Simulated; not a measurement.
# MoS2: the cost of one run

Computed with an electronic-structure code (DFT PBE+D3(BJ), scalar-relativistic, plane waves, PAW, unless a step's input says otherwise).

### 1 Starting point

Symmetry: P-3m1, No. 164, trigonal system. The conventional cell has a = 3.513 Å, b = 3.513 Å, c = 19.979 Å, α = 90.00°, β = 90.00°, γ = 120.00°. Mo (site symmetry -3m) has 6 S at 2.52 Å in its first shell of neighbours. S (site symmetry 3m) has 3 Mo at 2.52 Å in its first shell of neighbours.

As a file:

```
Mo S
1.0
     3.51267    0.00000    0.00000
    -1.75633    3.04206    0.00000
     0.00000    0.00000   19.97931
Mo S
1 2
Direct
  0.00000 0.00000 0.50000
  0.33333 0.66667 0.57456
  0.66667 0.33333 0.42544
```

Free-standing sheet.

### 2 Relaxing the sheet and its cell in the plane

Input file input.yaml:

```yaml
crystal:
  lattice:
    - [3.51266784, 0.0, 0.0]
    - [-1.75633392, 3.04205958, 0.0]
    - [0.0, 0.0, 19.9793080444]
  atoms:
    - { symbol: Mo, position: [0.0, 0.0, 0.5], spin: 1.0 }
    - { symbol: S, position: [0.33333333, 0.66666667, 0.5745598406] }
    - { symbol: S, position: [0.66666667, 0.33333333, 0.4254401594] }
basis:
  ecutwfc: 420.0
  fft_grid_basis: typed
kpoints:
  mp_grid: { grid: [12, 12, 1] }
hamiltonian:
  xc: pbe
  dispersion: d3bj
  pseudopotentials: { kind: paw }
scf:
  occupations: { method: gaussian, width: 0.05 }
output:
  forces: true
  eigenvalues: true
  populations: true
  stress: true
efield:
  axis: 3
  dipole_correction: true
  ramp_width: 0.04
magnetization:
  spin_polarized: true
relax:
  adjacent_minimum: "off"
  f_tol: 0.02
  max_steps: 60
  cell: { fix: [c, alpha, beta], stress_tol: 0.05 }
```

Started as:

```console
$ dft run input.yaml --threads 4 --pin off --max-ram 8847MiB --backend cpu --events-out ev --progress --plain --runs-dir out
```

**Question.** How long does this run take on 4 threads of Arm Neoverse V2, shared host, and how much memory does it need?

About 31 s, with a peak of 0.55 GiB.
